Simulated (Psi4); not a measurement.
# TiH3 (SMILES [H][Ti]([H])[H]) at UBHandH/cc-pVQZ (density fitting)

Aim: the vertical ionisation energy of TiH3 at UBHandH/cc-pVQZ (density fitting), from 2 runs. 

The calculation is run with Psi4 1.11.

3 further runs of the same task are left out: 1 that didn't finish, 2 set aside as unsound or not needed.

## 1. The structure to begin with

TiH3: 4 atoms, total charge 0, spin state doublet. SMILES: `[H][Ti]([H])[H]`. Geometry: a GFN2-xTB relaxation, a rough one for these elements and not checked as a minimum.

Bond lengths: Ti1–H2 1.695 Å, Ti1–H3 1.695 Å, Ti1–H4 1.695 Å. Angles: H2–Ti1–H3 120.0°, H2–Ti1–H4 120.0°, H3–Ti1–H4 120.0°.

## 2. A single-point energy at UBHandH/cc-pVQZ (density fitting)

h3ti.inp

```
memory 1.6 GB

molecule m {
  0 2
  Ti
  H 1 1.695011
  H 1 1.695103 2 119.99875
  H 1 1.695065 2 119.97847 3 179.97792
}

set reference uks
set scf_type mem_df

energy("bhandh/cc-pVQZ")
```

Started as:

```
psi4 -n 1 h3ti.inp h3ti.out
```

h3ti.out:

```text
Psi4 1.11 release

   => Loading Basis Set <=

    Name: CC-PVQZ
    Role: ORBITAL
    Keyword: BASIS

         ---------------------------------------------------------
                                   SCF
                              UKS Reference
                        1 Threads,   1525 MiB Core
         ---------------------------------------------------------

  ==> Geometry <==

    Molecular point group: c1
    Full point group: C1

    Geometry (in Angstrom), charge = 0, multiplicity = 2:

       Center              X                  Y                   Z               Mass
    ------------   -----------------  -----------------  -----------------  -----------------
         TI          -0.000011187834     0.000005276545    -0.000010097838    47.947941980000
         H           -0.000011187834     0.000005276545     1.695000902162     1.007825032230
         H           -0.000011187834     1.468026026933    -0.847529570795     1.007825032230
         H            0.000554644281    -1.468282338614    -0.846990920069     1.007825032230

  Running in c1 symmetry.

  Rotational constants: A =      3.88218  B =      3.87993  C =      1.94053 [cm^-1]
  Rotational constants: A = 116384.88214  B = 116317.50925  C =  58175.59433 [MHz]
  Nuclear repulsion =   21.145130444197829

  Charge       = 0
  Multiplicity = 2
  Electrons    = 25
  Nalpha       = 13
  Nbeta        = 12

  ==> Algorithm <==

  SCF Algorithm Type is MEM_DF.
  DIIS enabled.
  MOM disabled.
  Fractional occupation disabled.
  Guess Type is SAD.
  Energy threshold   = 1.00e-06
  Density threshold  = 1.00e-06
  Integral threshold = 1.00e-12

  ==> Primary Basis <==

  Basis Set: CC-PVQZ
    Blend: CC-PVQZ
    Number of shells: 56
    Number of basis functions: 194
    Number of Cartesian functions: 245
    Spherical Harmonics?: true
    Max angular momentum: 5

  ==> DFT Potential <==

   => LibXC <=

    Version 7.1.2

   => Composite Functional: BHANDH <=

    BHandH Hyb-GGA Exchange-Correlation Functional

    Defined through Gaussian implementation.

    Deriv               =              1
    GGA                 =           TRUE
    Meta                =          FALSE

    Exchange Hybrid     =           TRUE
    MP2 Hybrid          =          FALSE

   => Exchange Functionals <=

    0.5000   Slater exchange

   => Exact (HF) Exchange <=

    0.5000               HF

   => Correlation Functionals <=

    1.0000   Lee, Yang & Parr

   => LibXC Density Thresholds  <==

    XC_HYB_GGA_XC_BHANDH:  1.00E-15

   => Molecular Quadrature <=

    Radial Scheme          =       TREUTLER
    Pruning Scheme         =           NONE
    Nuclear Scheme         =       TREUTLER

    Blocking Scheme        =         OCTREE
    BS radius alpha        =              1
    Pruning alpha          =              1
    Radial Points          =             75
    Spherical Points       =            302
    Total Points           =          88541
    Total Blocks           =            696
    Max Points             =            256
    Max Functions          =            194
    Weights Tolerance      =       1.00E-15

   => Loading Basis Set <=

    Name: (CC-PVQZ AUX)
    Role: JKFIT
    Keyword: DF_BASIS_SCF

  ==> Integral Setup <==

  DFHelper Memory: AOs need 0.128 GiB; user supplied 0.694 GiB.
  SCF_SUBTYPE=INCORE selected. In-core MEM_DF algorithm will be used.
  Using in-core AOs.

  ==> MemDFJK: Density-Fitted J/K Matrices <==

    J tasked:                   Yes
    K tasked:                   Yes
    wK tasked:                   No
    Memory [MiB]:               710
    Algorithm:                 Core
    Schwarz Cutoff:           1E-12
    Mask sparsity (%):       0.8768
    Fitting Condition:        1E-10

   => Auxiliary Basis Set <=

  Basis Set: (CC-PVQZ AUX)
    Blend: CC-PVQZ-JKFIT + DEF2-UNIVERSAL-JKFIT
    Number of shells: 97
    Number of basis functions: 417
    Number of Cartesian functions: 575
    Spherical Harmonics?: true
    Max angular momentum: 6

  Cached 100.0% of DFT collocation blocks in 0.423 [GiB].

  Minimum eigenvalue in the overlap matrix is 2.4579379003E-05.
  Reciprocal condition number of the overlap matrix is 4.0041068969E-06.
    Using symmetric orthogonalization.

  ==> Pre-Iterations <==

  SCF Guess: Superposition of Atomic Densities via on-the-fly atomic UHF (no occupation information).

   -------------------------
    Irrep   Nso     Nmo
   -------------------------
     A        194     194
   -------------------------
    Total     194     194
   -------------------------

  ==> Iterations <==

                           Total Energy        Delta E     RMS |[F,P]|

   @DF-UKS iter SAD:  -849.04576206320610   -8.49046e+02   0.00000e+00
   @DF-UKS iter   1:  -849.57979729336432   -5.34035e-01   1.23146e-03 ADIIS/DIIS
   @DF-UKS iter   2:  -849.59828245490269   -1.84852e-02   9.34682e-04 ADIIS/DIIS
   @DF-UKS iter   3:  -849.60915766887274   -1.08752e-02   3.57945e-04 ADIIS/DIIS
   @DF-UKS iter   4:  -849.61124883788000   -2.09117e-03   4.20428e-05 DIIS
   @DF-UKS iter   5:  -849.61141662596606   -1.67788e-04   1.51428e-05 DIIS
   @DF-UKS iter   6:  -849.61144900834302   -3.23824e-05   9.65031e-06 DIIS
   @DF-UKS iter   7:  -849.61146272732526   -1.37190e-05   5.11942e-06 DIIS
   @DF-UKS iter   8:  -849.61146754781032   -4.82049e-06   1.13464e-06 DIIS
   @DF-UKS iter   9:  -849.61146775956297   -2.11753e-07   4.82918e-07 DIIS
  Energy and wave function converged.

  ==> Post-Iterations <==

   Electrons on quadrature grid:
      Nalpha   =   12.9999972351 ; deviation = -2.765e-06
      Nbeta    =   11.9999970777 ; deviation = -2.922e-06
      Ntotal   =   24.9999943128 ; deviation = -5.687e-06

   @Spin Contamination Metric:   1.094748338E-02
   @S^2 Expected:                7.500000000E-01
   @S^2 Observed:                7.609474834E-01
   @S   Expected:                5.000000000E-01
   @S   Observed:                5.000000000E-01

    Orbital Energies [Eh]
    ---------------------

    Alpha Occupied:

       1A   -180.281679     2A    -20.477552     3A    -17.078944
       4A    -17.077584     5A    -17.072136     6A     -2.610335
       7A     -1.671650     8A     -1.657151     9A     -1.646722
      10A     -0.371413    11A     -0.332914    12A     -0.328665
      13A     -0.316979

    Alpha Virtual:

      14A     -0.056369    15A     -0.039499    16A     -0.029003
      17A     -0.026627    18A     -0.010363    19A      0.043107
      20A      0.067129    21A      0.067853    22A      0.075761
      23A      0.076700    24A      0.078081    25A      0.079561
      26A      0.081298    27A      0.090193    28A      0.180388
      29A      0.201661    30A      0.202079    31A      0.265153
      32A      0.268292    33A      0.281906    34A      0.291121
      35A      0.306924    36A      0.307214    37A      0.324307
      38A      0.327892    39A      0.376410    40A      0.449715
      41A      0.481590    42A      0.513483    43A      0.520638
      44A      0.521064    45A      0.523384    46A      0.524466
      47A      0.676129    48A      0.677946    49A      0.749469
      50A      0.777646    51A      0.780614    52A      0.813657
      53A      0.819311    54A      0.832881    55A      0.909968
      56A      0.914432    57A      0.918013    58A      0.982487
      59A      0.994749    60A      1.140715    61A      1.198788
      62A      1.202207    63A      1.232902    64A      1.251378
      65A      1.407506    66A      1.411349    67A      1.485228
      68A      1.580994    69A      1.750040    70A      1.750904
      71A      1.770558    72A      1.776462    73A      1.782429
      74A      1.800459    75A      1.803883    76A      1.806354
      77A      1.835972    78A      1.898842    79A      1.918274
      80A      1.920037    81A      1.939194    82A      1.942509
      83A      1.985100    84A      2.023160    85A      2.133365
      86A      2.138750    87A      2.177528    88A      2.182188
      89A      2.213017    90A      2.215825    91A      2.374982
      92A      2.512051    93A      2.513671    94A      2.518370
      95A      2.526519    96A      2.528040    97A      2.642825
      98A      2.646231    99A      2.892850   100A      2.894597
     101A      2.941620   102A      2.947061   103A      2.969723
     104A      2.984339   105A      3.091939   106A      3.155060
     107A      3.156141   108A      3.199017   109A      3.217771
     110A      3.361928   111A      3.410718   112A      3.411278
     113A      3.792325   114A      3.850808   115A      3.854338
     116A      3.858416   117A      4.060143   118A      4.068414
     119A      4.680172   120A      4.687117   121A      4.819594
     122A      4.829801   123A      4.869673   124A      4.880004
     125A      4.886363   126A      4.954114   127A      4.961960
     128A      5.130041   129A      5.130692   130A      5.937463
     131A      5.940855   132A      5.943831   133A      5.954075
     134A      5.960119   135A      5.971172   136A      6.047340
     137A      6.108715   138A      6.119476   139A      6.119771
     140A      6.160793   141A      6.218351   142A      6.246102
     143A      6.252473   144A      6.345754   145A      6.390939
     146A      6.394487   147A      6.453854   148A      6.497329
     149A      6.500871   150A      6.794956   151A      6.802082
     152A      6.820779   153A      6.823097   154A      6.830512
     155A      6.872508   156A      6.883558   157A      7.006931
     158A      7.011456   159A      7.113280   160A      7.115445
     161A      7.162601   162A      7.169630   163A      7.178477
     164A      7.222688   165A      7.229234   166A      7.301229
     167A      7.464925   168A      7.685201   169A      7.731854
     170A      7.736920   171A      7.972119   172A      7.978274
     173A      7.985358   174A      7.989973   175A      8.047483
     176A      8.047896   177A      8.152728   178A      8.158868
     179A      8.196240   180A      8.243987   181A      8.254429
     182A      8.255631   183A      8.648725   184A      8.657849
     185A      8.663479   186A      8.756920   187A      8.761546
     188A      8.810372   189A      8.964006   190A      8.970719
     191A      9.097502   192A      9.431263   193A      9.439081
     194A      9.663857

    Beta Occupied:

       1A   -180.281656     2A    -20.462981     3A    -17.074008
       4A    -17.060294     5A    -17.053929     6A     -2.561103
       7A     -1.628423     8A     -1.597378     9A     -1.579315
      10A     -0.372505    11A     -0.330305    12A     -0.323229

    Beta Virtual:

      13A     -0.042929    14A     -0.023562    15A     -0.015528
      16A     -0.014618    17A     -0.007966    18A      0.008052
      19A      0.044339    20A      0.069302    21A      0.070817
      22A      0.078603    23A      0.080024    24A      0.081255
      25A      0.083045    26A      0.088867    27A      0.092355
      28A      0.181807    29A      0.205249    30A      0.206103
      31A      0.270403    32A      0.285495    33A      0.293169
      34A      0.297393    35A      0.309587    36A      0.310364
      37A      0.324301    38A      0.329285    39A      0.381525
      40A      0.450298    41A      0.481170    42A      0.513680
      43A      0.521100    44A      0.528479    45A      0.528578
      46A      0.529716    47A      0.676314    48A      0.680834
      49A      0.752725    50A      0.776816    51A      0.780048
      52A      0.820938    53A      0.828515    54A      0.833170
      55A      0.910664    56A      0.916266    57A      0.920497
      58A      0.999631    59A      1.019874    60A      1.141283
      61A      1.204384    62A      1.209627    63A      1.235893
      64A      1.263411    65A      1.410061    66A      1.421821
      67A      1.495152    68A      1.585920    69A      1.751138
      70A      1.754294    71A      1.777174    72A      1.789486
      73A      1.799222    74A      1.806956    75A      1.809047
      76A      1.815909    77A      1.833535    78A      1.904777
      79A      1.924835    80A      1.938218    81A      1.957445
      82A      1.962818    83A      1.998452    84A      2.031003
      85A      2.135477    86A      2.141683    87A      2.177372
      88A      2.182163    89A      2.212747    90A      2.216431
      91A      2.374184    92A      2.511532    93A      2.514855
      94A      2.518662    95A      2.527841    96A      2.528550
      97A      2.640437    98A      2.643731    99A      2.892012
     100A      2.894185   101A      2.946674   102A      2.952689
     103A      2.977771   104A      2.985441   105A      3.094604
     106A      3.158471   107A      3.166090   108A      3.230343
     109A      3.264486   110A      3.372934   111A      3.414674
     112A      3.421821   113A      3.798510   114A      3.863076
     115A      3.869847   116A      3.871946   117A      4.068640
     118A      4.092764   119A      4.691223   120A      4.696891
     121A      4.823530   122A      4.843282   123A      4.882786
     124A      4.888770   125A      4.898796   126A      4.965069
     127A      4.973699   128A      5.134690   129A      5.139614
     130A      5.936101   131A      5.940822   132A      5.943720
     133A      5.952993   134A      5.959461   135A      5.970314
     136A      6.052696   137A      6.112013   138A      6.134485
     139A      6.137982   140A      6.181324   141A      6.221912
     142A      6.252969   143A      6.261804   144A      6.362102
     145A      6.393245   146A      6.399057   147A      6.461498
     148A      6.511083   149A      6.512094   150A      6.807340
     151A      6.840716   152A      6.842885   153A      6.845419
     154A      6.862840   155A      6.906577   156A      6.908448
     157A      7.019410   158A      7.020294   159A      7.123613
     160A      7.146577   161A      7.172023   162A      7.186015
     163A      7.199303   164A      7.227704   165A      7.237716
     166A      7.307091   167A      7.467563   168A      7.680801
     169A      7.726538   170A      7.732579   171A      7.971495
     172A      7.975435   173A      7.984557   174A      7.990042
     175A      8.044132   176A      8.044904   177A      8.149238
     178A      8.155720   179A      8.193235   180A      8.240522
     181A      8.251034   182A      8.252337   183A      8.646293
     184A      8.656988   185A      8.662868   186A      8.753970
     187A      8.758677   188A      8.808124   189A      8.963361
     190A      8.975294   191A      9.095678   192A      9.429456
     193A      9.437852   194A      9.669047

    Final Occupation by Irrep:
              A
    DOCC [    12 ]
    SOCC [     1 ]
    NA   [    13 ]
    NB   [    12 ]

  @DF-UKS Final Energy:  -849.61146775956297

   => Energetics <=

    Nuclear Repulsion Energy =             21.1451304441978287
    One-Electron Energy =               -1206.4073251052682281
    Two-Electron Energy =                 356.1979819408466028
    DFT Exchange-Correlation Energy =     -20.5472550393390705
    Empirical Dispersion Energy =           0.0000000000000000
    VV10 Nonlocal Energy =                  0.0000000000000000
    Total Energy =                       -849.6114677595629701

  UHF NO Occupations:
  HONO-2 :   11  A 1.9980204
  HONO-1 :   12  A 1.9970250
  HONO-0 :   13  A 1.0000000
  LUNO+0 :   14  A 0.0029750
  LUNO+1 :   15  A 0.0019796
  LUNO+2 :   16  A 0.0002771
  LUNO+3 :   17  A 0.0001179

Computation Completed

Properties will be evaluated at   0.000000,   0.000000,   0.000000 [a0]

Properties computed using the SCF density matrix

 Multipole Moments:

 ------------------------------------------------------------------------------------
     Multipole            Electronic (a.u.)      Nuclear  (a.u.)        Total (a.u.)
 ------------------------------------------------------------------------------------

 L = 1.  Multiply by 2.5417464519 to convert [e a0] to [Debye]
 Dipole X            :         -0.0010266            0.0005407           -0.0004859
 Dipole Y            :         -0.0340550           -0.0002550           -0.0343100
 Dipole Z            :          0.0762822            0.0004880            0.0767703
 Magnitude           :                                                    0.0840898

 ------------------------------------------------------------------------------------

	total time  =         22 seconds =       0.37 minutes

    Psi4 run time: 0:00:21.88
```

Wall time 23 s (1 thread of AMD EPYC 9R45 (Zen 5), shared host); peak memory 1.6 GiB.

(Continued in part 2 of 2.)
